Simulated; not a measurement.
# BiSb3O: a trial structure relaxed, part 2 of 3

Aim: relax a trial structure of BiSb3O and see where it ends.

DFT PBE, scalar-relativistic, plane waves, PAW. The steps go on from the part before.

## 3. Coarse relaxation

File input.yaml:

```yaml
crystal:
  lattice:
    - [5.28936053, 0.0, 0.0]
    - [-2.64468027, 4.58072059, 0.0]
    - [0.0, 0.0, 6.09721257]
  atoms:
    - { symbol: Sb, position: [0.5, 0.0, 0.0] }
    - { symbol: Sb, position: [0.0, 0.5, 0.0] }
    - { symbol: Sb, position: [0.5, 0.5, 0.0] }
    - { symbol: Bi, position: [0.0, 0.0, 0.0] }
    - { symbol: O, position: [0.0, 0.0, 0.5] }
basis:
  ecutwfc: 420
kpoints:
  mp_grid: { grid: [6, 6, 4] }
hamiltonian:
  xc: pbe
scf:
  occupations: { method: gaussian, width: 0.1 }
  lower_state_search: "off"
output:
  forces: true
  stress: true
  eigenvalues: true
relax:
  adjacent_minimum: "off"
  f_tol: 0.04
  max_steps: 70
  cell: { stress_tol: 0.4 }
```

Command:

```
dft run input.yaml --threads 1 --pin off --max-ram 2560MiB --backend cpu --events-out ev --progress --plain --runs-dir out
```

The log of the run:

```text
Warning: RAYON_NUM_THREADS=1 ignored (pool sized by the plan → 1); use --threads N
Engine: dft, x86_64-unknown-linux-gnu
Pseudopotentials: kind: paw
Pseudopotential: Sb, paw, valence charge 15, recommended cutoff 420 eV (normal), Sb.paw
Pseudopotential: Bi, paw, valence charge 15, recommended cutoff 420 eV (normal), Bi.paw
Pseudopotential: O, paw, valence charge 6, recommended cutoff 420 eV (normal), O.paw
Functional definition: PBE
  parameter kappa = 0.804
  parameter beta = 0.06672455060314922
  exchange = pbe_x(kappa = kappa, mu = beta*pi^2/3)
  correlation = pbe_c(beta = beta)
Crystal: 5 atoms, lattice volume = 147.730 Å³
Basis set: ecut = 420 eV, 2895 PW (Γ), exchange–correlation on 72×72×90 points (8 copies of the dense FFT grid, shifted against one another)
Bands: 40, of which v1, the nominal top of the filled ones, is band 33 counted from 1 (32 counted from 0)
Symmetry: 24 space group operations
Space group: P6/mmm (ITA 191), of the structure as read, at distance tolerance 5.3e-5 Å
k-points: 21 of 144
Non-local potential: Sb, projectors of the file, l = 0: 2, l = 1: 2, l = 2: 2, l = 3: 2
Non-local potential: Bi, projectors of the file, l = 0: 2, l = 1: 2, l = 2: 2, l = 3: 2
Non-local potential: O, projectors of the file, l = 0: 2, l = 1: 2, l = 2: 1
PAW form: soft (Blöchl's): semilocal exchange-correlation on the pseudo side does not see the compensation charge
PAW one-centre angular grid: Sb, 590 points (default); XC on 64 Gauss nodes
PAW one-centre angular grid: Bi, 590 points (default); XC on 64 Gauss nodes
PAW one-centre angular grid: O, 110 points (default); XC on 64 Gauss nodes
Initial density: superposition of atomic densities (neutral atoms: chi_scale 0, normalization atom), corrected by the library's trained network
Initial wavefunctions: pseudopotential atomic-orbital guess
Functional: x = pbe(κ = 0.804, μ = 0.2195149727645171), c = pbe(β = 0.06672455060314922)
SCF iter   1: F=—  HF=-32402.413216 eV  |F-HF|=—  |Δ(HF+E_count)|=         —  Δρ=1.65e-2  dr2=8.77e-1  ethr=1.77e-3  ⟨swp⟩=8.2  Hψ=3792  notcnv=0  defer=2
preconditioner: auto → LDOS  [insulator: Δε(μ)=0.107 eV  Ē_g=9.317 eV  σ=0.100 eV  W_gap=0.54  n_scr=28 (ndim 8)  ℏωp=15.6 eV  f_vac=0.256  D(μ)=3.08/eV (n_scr^D=20)  ε∞_Penn≈3.8  β→1.0]
SCF iter   2: F=—  HF=-32402.368511 eV  |F-HF|=—  |Δ(HF+E_count)|=   4.47e-2  Δρ=7.37e-3  dr2=5.73e-2  ethr=1.33e-3  ⟨swp⟩=2.2  Hψ=1108  notcnv=0  defer=48
SCF iter   3: F=—  HF=-32402.363446 eV  |F-HF|=—  |Δ(HF+E_count)|=   5.07e-3  Δρ=1.87e-3  dr2=2.89e-3  ethr=8.68e-5  ⟨swp⟩=2.0  Hψ=1067  notcnv=0  defer=48
SCF iter   4: F=—  HF=-32402.362704 eV  |F-HF|=—  |Δ(HF+E_count)|=   7.42e-4  Δρ=2.92e-4  dr2=1.88e-4  ethr=4.37e-6  ⟨swp⟩=2.2  Hψ=1149  notcnv=0  defer=48
SCF iter   5: F=—  HF=-32402.362706 eV  |F-HF|=—  |Δ(HF+E_count)|=   1.96e-6  Δρ=1.97e-4  dr2=7.42e-5  ethr=2.84e-7  ⟨swp⟩=2.0  Hψ=1061  notcnv=0  defer=48
SCF iter   6: F=—  HF=-32402.362720 eV  |F-HF|=—  |Δ(HF+E_count)|=   1.45e-5  Δρ=4.77e-5  dr2=4.47e-6  ethr=1.12e-7  ⟨swp⟩=2.3  Hψ=947  notcnv=0  defer=48
SCF iter   7: F=—  HF=-32402.362721 eV  |F-HF|=—  |Δ(HF+E_count)|=   4.77e-7  Δρ=1.06e-5  dr2=3.10e-7  ethr=6.77e-9  ⟨swp⟩=2.2  Hψ=1051  notcnv=0  defer=48
SCF iter   8: F=-32402.362721 eV  HF=-32402.362721 eV  |F-HF|=6.84e-9  |Δ(HF+E_count)|=   1.34e-7  Δρ=2.76e-6  dr2=1.26e-8  ethr=1.52e-10  ⟨swp⟩=11.8  Hψ=4084  notcnv=0
SCF 1 converged in 8 iterations: F = -32402.362721 eV  dr2 = 1.26e-8
relax step   1: F+E_penalty+E_count = -32402.36272095 eV  Δ(F+E_penalty+E_count) = +0.000e0 eV  max|allowed force component| = 2.106e-29 eV/Å  Δτ_max = 0.0000 Å  P = +36.678 GPa  Ω = 147.730 Å³  (8 SCF iters, dr2 threshold 1.00e-7 eV, accepted)
Crystal: 5 atoms, lattice volume = 161.061 Å³
Basis set: ecut = 420 eV, 3153 PW (Γ), exchange–correlation on 72×72×90 points (8 copies of the dense FFT grid, shifted against one another)
Initial density: handed on by an earlier stage of this run
Initial wavefunctions: those handed on with the density
iter 1 solved again at ethr=2.06e-3 eV; its pass at ethr=3.10e-3 eV (dr2=1.36e0 eV) is discarded
SCF iter   1: F=—  HF=-32406.712548 eV  |F-HF|=—  |Δ(HF+E_count)|=         —  Δρ=2.07e-2  dr2=1.35e0  ethr=2.06e-3  ⟨swp⟩=1.2  Hψ=5104  notcnv=0
preconditioner: auto → LDOS  [insulator: Δε(μ)=0.107 eV  Ē_g=8.733 eV  σ=0.100 eV  W_gap=0.54  n_scr=28 (ndim 8)  ℏωp=14.9 eV  f_vac=0.255  D(μ)=3.04/eV (n_scr^D=20)  ε∞_Penn≈3.9  β→1.0]
SCF iter   2: F=—  HF=-32406.682903 eV  |F-HF|=—  |Δ(HF+E_count)|=   2.96e-2  Δρ=2.13e-2  dr2=1.32e0  ethr=2.05e-3  ⟨swp⟩=1.9  Hψ=929  notcnv=0  defer=2
SCF iter   3: F=—  HF=-32406.648617 eV  |F-HF|=—  |Δ(HF+E_count)|=   3.43e-2  Δρ=3.81e-3  dr2=3.82e-2  ethr=2.01e-3  ⟨swp⟩=1.4  Hψ=1005  notcnv=0  defer=10
SCF iter   4: F=—  HF=-32406.647103 eV  |F-HF|=—  |Δ(HF+E_count)|=   1.51e-3  Δρ=3.06e-4  dr2=9.36e-5  ethr=5.79e-5  ⟨swp⟩=1.9  Hψ=855  notcnv=0  defer=16
SCF iter   5: F=—  HF=-32406.647041 eV  |F-HF|=—  |Δ(HF+E_count)|=   6.19e-5  Δρ=3.24e-4  dr2=2.88e-4  ethr=1.42e-7  ⟨swp⟩=2.2  Hψ=1181  notcnv=0  defer=16
SCF iter   6: F=—  HF=-32406.647034 eV  |F-HF|=—  |Δ(HF+E_count)|=   7.19e-6  Δρ=1.37e-4  dr2=4.88e-5  ethr=1.42e-7  ⟨swp⟩=1.0  Hψ=797  notcnv=0  defer=16
SCF iter   7: F=-32406.647033 eV  HF=-32406.647033 eV  |F-HF|=8.65e-8  |Δ(HF+E_count)|=   8.32e-7  Δρ=8.63e-6  dr2=1.57e-7  ethr=7.58e-10  ⟨swp⟩=10.9  Hψ=4282  notcnv=0
the search or the solves at the SCF's close seem to have found levels that the self-consistency loop had missed (the run counts 1). By its estimate they hold under 1e-12 electrons; where the run keeps them, the occupations were computed again with them
SCF 2 converged in 7 iterations: F = -32406.647033 eV  dr2 = 1.57e-7
relax step   2: F+E_penalty+E_count = -32406.64703269 eV  Δ(F+E_penalty+E_count) = -4.284e0 eV  max|allowed force component| = 4.838e-30 eV/Å  Δτ_max = 0.0000 Å  P = +19.919 GPa  Ω = 161.061 Å³  energy of the carried Pulay correction = -1.134e-2 eV  (7 SCF iters, dr2 threshold 5.00e-7 eV, accepted)
Crystal: 5 atoms, lattice volume = 169.941 Å³
Basis set: ecut = 420 eV, 3343 PW (Γ), exchange–correlation on 72×72×90 points (8 copies of the dense FFT grid, shifted against one another)
iter 1 solved again at ethr=9.32e-4 eV; its pass at ethr=3.10e-3 eV (dr2=6.15e-1 eV) is discarded
SCF iter   1: F=—  HF=-32409.468990 eV  |F-HF|=—  |Δ(HF+E_count)|=         —  Δρ=1.42e-2  dr2=6.14e-1  ethr=9.32e-4  ⟨swp⟩=1.0  Hψ=5583  notcnv=0
preconditioner: auto → LDOS  [metal: Δε(μ)=0.048 eV  Ē_g=8.264 eV  σ=0.100 eV  W_gap=0.26  n_scr=28 (ndim 8)  ℏωp=14.5 eV  f_vac=0.239  D(μ)=5.67/eV (n_scr^D=40)  β→1.0]
SCF iter   2: F=—  HF=-32409.428559 eV  |F-HF|=—  |Δ(HF+E_count)|=   4.04e-2  Δρ=2.78e-3  dr2=6.73e-3  ethr=9.31e-4  ⟨swp⟩=2.0  Hψ=941  notcnv=0
SCF iter   3: F=—  HF=-32409.440402 eV  |F-HF|=—  |Δ(HF+E_count)|=   1.18e-2  Δρ=2.29e-3  dr2=1.19e-2  ethr=1.02e-5  ⟨swp⟩=2.0  Hψ=1305  notcnv=0  defer=14
SCF iter   4: F=—  HF=-32409.439829 eV  |F-HF|=—  |Δ(HF+E_count)|=   5.72e-4  Δρ=2.26e-4  dr2=1.15e-4  ethr=1.02e-5  ⟨swp⟩=2.0  Hψ=1006  notcnv=0  defer=14
SCF iter   5: F=—  HF=-32409.439760 eV  |F-HF|=—  |Δ(HF+E_count)|=   6.97e-5  Δρ=5.18e-5  dr2=4.76e-6  ethr=1.75e-7  ⟨swp⟩=3.0  Hψ=1611  notcnv=0  defer=14
SCF iter   6: F=-32409.439759 eV  HF=-32409.439759 eV  |F-HF|=1.54e-7  |Δ(HF+E_count)|=   3.69e-7  Δρ=1.19e-5  dr2=2.57e-7  ethr=7.58e-10  ⟨swp⟩=9.7  Hψ=4078  notcnv=0
the search or the solves at the SCF's close seem to have found levels that the self-consistency loop had missed (the run counts 1). By its estimate they hold under 1e-12 electrons; where the run keeps them, the occupations were computed again with them
SCF 3 converged in 6 iterations: F = -32409.439759 eV  dr2 = 2.57e-7
relax step   3: F+E_penalty+E_count = -32409.43975898 eV  Δ(F+E_penalty+E_count) = -2.793e0 eV  max|allowed force component| = 2.440e-29 eV/Å  Δτ_max = 0.0000 Å  P = +9.290 GPa  Ω = 169.941 Å³  energy of the carried Pulay correction = -1.902e-2 eV  (6 SCF iters, dr2 threshold 5.00e-7 eV, accepted)
[... from here on, the SCF cycles and remarks between the steps are left out ...]
relax step   4: F+E_penalty+E_count = -32410.87966448 eV  Δ(F+E_penalty+E_count) = -1.440e0 eV  max|allowed force component| = 2.242e-29 eV/Å  Δτ_max = 0.0000 Å  P = +3.489 GPa  Ω = 171.939 Å³  energy of the carried Pulay correction = -2.153e-2 eV  (7 SCF iters, dr2 threshold 5.00e-7 eV, accepted)
relax step   5: F+E_penalty+E_count = -32411.73497974 eV  Δ(F+E_penalty+E_count) = -8.553e-1 eV  max|allowed force component| = 6.837e-30 eV/Å  Δτ_max = 0.0000 Å  P = +0.755 GPa  Ω = 168.839 Å³  energy of the carried Pulay correction = -2.019e-2 eV  (7 SCF iters, dr2 threshold 5.00e-7 eV, accepted)
relax step   6: F+E_penalty+E_count = -32412.40324673 eV  Δ(F+E_penalty+E_count) = -6.683e-1 eV  max|allowed force component| = 6.058e-29 eV/Å  Δτ_max = 0.0000 Å  P = -0.550 GPa  Ω = 163.073 Å³  energy of the carried Pulay correction = -1.668e-2 eV  (5 SCF iters, dr2 threshold 5.00e-7 eV, accepted)
relax step   7: F+E_penalty+E_count = -32412.92686402 eV  Δ(F+E_penalty+E_count) = -5.236e-1 eV  max|allowed force component| = 4.265e-29 eV/Å  Δτ_max = 0.0000 Å  P = -0.757 GPa  Ω = 155.824 Å³  energy of the carried Pulay correction = -1.175e-2 eV  (6 SCF iters, dr2 threshold 5.00e-7 eV, accepted)
relax step   8: F+E_penalty+E_count = -32413.25414103 eV  Δ(F+E_penalty+E_count) = -3.273e-1 eV  max|allowed force component| = 5.564e-29 eV/Å  Δτ_max = 0.0000 Å  P = +0.368 GPa  Ω = 147.821 Å³  energy of the carried Pulay correction = -5.887e-3 eV  (6 SCF iters, dr2 threshold 5.00e-7 eV, accepted)
relax step   9: F+E_penalty+E_count = -32413.28415734 eV  Δ(F+E_penalty+E_count) = -3.002e-2 eV  max|allowed force component| = 2.230e-29 eV/Å  Δτ_max = 0.0000 Å  P = -0.901 GPa  Ω = 148.103 Å³  energy of the carried Pulay correction = -6.538e-3 eV  (7 SCF iters, dr2 threshold 5.00e-7 eV, accepted)
relax step  10: F+E_penalty+E_count = -32413.29199872 eV  Δ(F+E_penalty+E_count) = -7.841e-3 eV  max|allowed force component| = 7.376e-30 eV/Å  Δτ_max = 0.0000 Å  P = +0.131 GPa  Ω = 146.343 Å³  energy of the carried Pulay correction = -4.970e-3 eV  (5 SCF iters, dr2 threshold 5.00e-7 eV, accepted)
relax step  11: F+E_penalty+E_count = -32413.58703778 eV  Δ(F+E_penalty+E_count) = -2.950e-1 eV  max|allowed force component| = 5.890e-30 eV/Å  Δτ_max = 0.0000 Å  P = +2.655 GPa  Ω = 146.343 Å³  stress off target by 3.90e0 GPa  SCF on the basis re-selected at this cell (its energy is not comparable with the rows above)  (8 SCF iters)
relax step  12: F+E_penalty+E_count = -32413.67031299 eV  Δ(F+E_penalty+E_count) = -8.328e-2 eV  max|allowed force component| = 1.346e-29 eV/Å  Δτ_max = 0.0000 Å  P = -0.736 GPa  Ω = 156.527 Å³  energy of the carried Pulay correction = -7.362e-3 eV  (7 SCF iters, dr2 threshold 5.00e-7 eV, accepted)
relax step  13: F+E_penalty+E_count = -32413.68480851 eV  Δ(F+E_penalty+E_count) = -1.450e-2 eV  max|allowed force component| = 7.013e-30 eV/Å  Δτ_max = 0.0000 Å  P = +0.425 GPa  Ω = 152.178 Å³  energy of the carried Pulay correction = -4.265e-3 eV  (5 SCF iters, dr2 threshold 5.00e-7 eV, accepted)
relax step  14: F+E_penalty+E_count = -32413.68777248 eV  Δ(F+E_penalty+E_count) = -2.964e-3 eV  max|allowed force component| = 2.311e-29 eV/Å  Δτ_max = 0.0000 Å  P = -0.048 GPa  Ω = 153.748 Å³  energy of the carried Pulay correction = -5.396e-3 eV  (5 SCF iters, dr2 threshold 5.00e-7 eV, accepted)
iter 1 solved again at ethr=1.55e-7 eV; its pass at ethr=3.10e-3 eV (dr2=1.02e-4 eV) is discarded
SCF iter   1: F=—  HF=-32413.694269 eV  |F-HF|=—  |Δ(HF+E_count)|=         —  Δρ=3.14e-4  dr2=2.31e-5  ethr=1.55e-7  ⟨swp⟩=3.4  Hψ=5866  notcnv=0
preconditioner: auto → LDOS  [metal: Δε(μ)=0.068 eV  Ē_g=7.169 eV  σ=0.100 eV  W_gap=0.36  n_scr=32 (ndim 8)  ℏωp=14.7 eV  f_vac=0.030  D(μ)=2.78/eV (n_scr^D=8)  β→1.0]
SCF iter   2: F=—  HF=-32413.695062 eV  |F-HF|=—  |Δ(HF+E_count)|=   7.93e-4  Δρ=8.91e-5  dr2=1.03e-5  ethr=3.49e-8  ⟨swp⟩=2.0  Hψ=1148  notcnv=0
SCF iter   3: F=—  HF=-32413.695049 eV  |F-HF|=—  |Δ(HF+E_count)|=   1.30e-5  Δρ=1.23e-5  dr2=1.10e-7  ethr=1.56e-8  ⟨swp⟩=2.0  Hψ=1094  notcnv=0
SCF iter   4: F=—  HF=-32413.695044 eV  |F-HF|=—  |Δ(HF+E_count)|=   4.74e-6  Δρ=6.49e-6  dr2=8.43e-8  ethr=1.66e-10  ⟨swp⟩=2.0  Hψ=1217  notcnv=0
SCF iter   5: F=—  HF=-32413.695044 eV  |F-HF|=—  |Δ(HF+E_count)|=   1.03e-9  Δρ=4.47e-6  dr2=3.16e-8  ethr=1.28e-10  ⟨swp⟩=1.0  Hψ=840  notcnv=0
SCF iter   6: F=-32413.695044 eV  HF=-32413.695044 eV  |F-HF|=2.57e-9  |Δ(HF+E_count)|=   2.63e-9  Δρ=1.36e-6  dr2=2.90e-9  ethr=4.85e-12  ⟨swp⟩=3.7  Hψ=2889  notcnv=0
SCF 15 converged in 6 iterations: F = -32413.695044 eV  dr2 = 2.90e-9
relax step  15: F+E_penalty+E_count = -32413.69504434 eV  Δ(F+E_penalty+E_count) = -7.272e-3 eV  max|allowed force component| = 1.488e-29 eV/Å  Δτ_max = 0.0000 Å  P = +0.010 GPa  Ω = 153.748 Å³  stress off target by 5.17e-2 GPa  SCF on the basis re-selected at this cell (its energy is not comparable with the rows above)  (6 SCF iters)
basis re-selected at this cell: Δ(F+E_penalty+E_count) = -7.272e-3 eV, ΔP = +0.059 GPa vs the last step (what re-selecting the basis moved, of the pressure what is left beyond the Pulay correction that the steps carried, after the strain that the cell walked since its last selection, with what the two solves' SCF thresholds leave and, on support functions, any second-order correction that the steps lacked; it is no measure of the basis error at this ecutwfc). This SCF's stress stands 5.17e-2 GPa from its target on what of the cell is left free (relax.cell.stress_tol is 4.00e-1 GPa) and its largest allowed force component is 1.49e-29 eV/Å (relax.f_tol is 4.00e-2 eV/Å): within both
SCF converged after 6 iterations
Free energy (F): -32413.695044 eV
Harris-Foulkes:  -32413.695044 eV  (|F-HF|=2.57e-9)
Internal energy: -32413.681159 eV  (E = F + TS)
E sigma→0 (E₀):  -32413.688101 eV
Entropy (-TS):   -0.013886 eV (-2.777 meV/atom)
Fermi energy:    7.415740 eV
--- Per-component energies (eV) ---
  E_band       = -755.274159
  E_kinetic    = 1091.209278
  E_local      = -7451.725464  (includes V_loc(G=0)·N_el)
  E_nonlocal   = 1696.364953
  E_hartree    = 3116.389590
  E_xc         = -636.634610
  E_vxc        = -521.888023  (∫ρ·V_xc dr)
  E_paw        = -24545.652840  (= ΣΔE_a)
  E_vpaw       = -1802.016874  (= ΣTr[D̂ρ^β])
  E_aug_tail   = 0.001897  (compensation charges beyond the density's cutoff)
  E_ewald      = -5683.633962
  E_smearing   = -0.013886  (= −TS)
  E_closure    = -0.000000  (closes the sum)
  Σ components = -32413.695044   (vs F -32413.695044, Δ=0.00e0)
--- Forces (eV/Å), atoms counted from 1 ---
  atom   1  Sb     0.00000000     0.00000000     0.00000000
  atom   2  Sb    -0.00000000     0.00000000     0.00000000
  atom   3  Sb    -0.00000000     0.00000000     0.00000000
  atom   4  Bi     0.00000000     0.00000000     0.00000000
  atom   5  O     -0.00000000     0.00000000     0.00000000
  max |Σ_I F_I| component: 1.32e-29 eV/Å
--- Stress (GPa, compression-positive) ---
       -0.010698       0.000000       0.000000
        0.000000      -0.010698       0.000000
        0.000000       0.000000       0.051682
  P = ⅓ Tr σ = 0.0101 GPa (0.101 kbar)
--- Band table (eV; the first three rows and the last of 21) ---
  k-point 0: bands = ["-21.6619", "-21.6516", "-21.6516", "-21.5907", "-21.5907", "-21.5885", "-21.5776", "-21.5709", "-21.5709", "-21.5510", "-21.5495", "-21.5495", "-21.5417", "-21.5303", "-21.5303", "-15.9020", "-15.5905", "-15.5905", "-15.4261", "-15.4261", "-10.0036", "-3.6802", "-0.3864", "-0.3864", "-0.3663", "1.4590", "2.3582", "2.3582", "2.9188", "5.8215", "5.8215", "7.0125", "9.2907", "9.2907", "9.9493", "10.6522", "10.6522", "11.6218", "13.7241", "13.7241"]
  k-point 1: bands = ["-21.6617", "-21.6514", "-21.6514", "-21.5906", "-21.5906", "-21.5893", "-21.5754", "-21.5716", "-21.5716", "-21.5515", "-21.5500", "-21.5500", "-21.5417", "-21.5281", "-21.5281", "-15.7492", "-15.5903", "-15.5903", "-15.4338", "-15.4338", "-10.0930", "-4.1933", "-1.6962", "-0.2154", "-0.2154", "2.6978", "2.6978", "3.0857", "4.4442", "5.5408", "5.5901", "5.5901", "7.9364", "7.9364", "10.0812", "10.5355", "10.5355", "12.1622", "13.1982", "13.1982"]
  k-point 2: bands = ["-21.6614", "-21.6513", "-21.6513", "-21.5904", "-21.5904", "-21.5901", "-21.5731", "-21.5722", "-21.5722", "-21.5520", "-21.5505", "-21.5505", "-21.5416", "-21.5258", "-21.5258", "-15.5900", "-15.5900", "-15.5836", "-15.4415", "-15.4415", "-10.2028", "-4.8204", "-1.8849", "-0.0227", "-0.0227", "3.1649", "3.1649", "3.2706", "4.2894", "5.1834", "5.1834", "6.9493", "6.9493", "7.4411", "10.2229", "10.5190", "10.5190", "11.0021", "11.7883", "12.7181"]
  k-point 20: bands = ["-21.6386", "-21.6267", "-21.6267", "-21.5933", "-21.5933", "-21.5920", "-21.5749", "-21.5749", "-21.5660", "-21.5575", "-21.5575", "-21.5566", "-21.5515", "-21.5515", "-21.5364", "-15.5916", "-15.5916", "-15.5843", "-15.4418", "-15.4418", "-10.2020", "-4.4270", "-2.0480", "-2.0480", "0.1197", "4.6169", "4.6169", "4.9588", "4.9588", "6.0942", "6.0942", "6.1042", "6.6798", "7.6512", "7.6512", "8.7905", "9.5842", "9.7613", "9.7613", "10.8066"]
--- Relaxed structure (13 steps of the walk, 13 accepted, 2 SCFs on fresh bases) ---
  F+E_penalty+E_count = -32413.69504434 eV   max|allowed force component| = 1.488e-29 eV/Å   (the final SCF, on the basis selected at the relaxed cell)
  cell:  # Å, volume = 153.7476 Å³
    - [6.509613694825682, 3.5527235557799783e-9, -4.389421770540981e-27]
    - [-3.2548068504895897, 5.63749082676576, -6.965179791801155e-18]
    - [6.747330846692017e-33, -9.271070121750024e-18, 4.189550037943695]
  atoms:
    - { symbol: Sb, position: [0.5, -8.614973649042964e-46, 8.96831017167883e-44] }
    - { symbol: Sb, position: [-6.835164579837157e-37, 0.5, 0.0] }
    - { symbol: Sb, position: [0.5, 0.5, -9.62964972193618e-35] }
    - { symbol: Bi, position: [-1.379091536959414e-34, -8.052323711263315e-36, 2.3182538441796384e-69] }
    - { symbol: O, position: [1.4444474582904269e-34, 9.62964972193618e-35, 0.5] }
```

Run time: 1.8 min. Hardware: 1 thread of Intel Xeon Platinum 8259CL at 2.50GHz (Skylake/Cascade Lake), shared host; peak memory 0.53 GiB.

The steps of the relaxation:

```csv
step,E - E(step 1) (eV/cell),largest force component (eV/Å),pressure (GPa),volume (Å³)
1,0.0000,0.0000,36.68,147.73
2,-4.2843,0.0000,19.92,161.06
3,-7.0770,0.0000,9.29,169.94
4,-8.5169,0.0000,3.49,171.94
5,-9.3723,0.0000,0.75,168.84
6,-10.0405,0.0000,-0.55,163.07
7,-10.5641,0.0000,-0.76,155.82
8,-10.8914,0.0000,0.37,147.82
9,-10.9214,0.0000,-0.90,148.10
10,-10.9293,0.0000,0.13,146.34
11,-11.2243,0.0000,2.65,146.34
12,-11.3076,0.0000,-0.74,156.53
13,-11.3221,0.0000,0.42,152.18
14,-11.3251,0.0000,-0.05,153.75
15,-11.3323,0.0000,0.01,153.75
```

Step 1 is the start. Steps 11, 15 each repeat the geometry before them on a plane-wave basis chosen anew, so the energy can jump there without any move.

|  | before | after | change |
| --- | --- | --- | --- |
| a (Å) | 5.289 | 6.510 | +23.1 % |
| b (Å) | 5.289 | 6.510 | +23.1 % |
| c (Å) | 6.097 | 4.190 | -31.3 % |
| volume (Å³/atom) | 29.55 | 30.75 | +4.1 % |
| shortest distance (Å) | 2.645 | 2.095 | -20.8 % |
| space group (0.01 Å) | P6/mmm | P6/mmm | same |

Forces and stress were held to the start's 24 operations: a distortion of lower symmetry was not tested.

(Continued in part 3 of 3.)
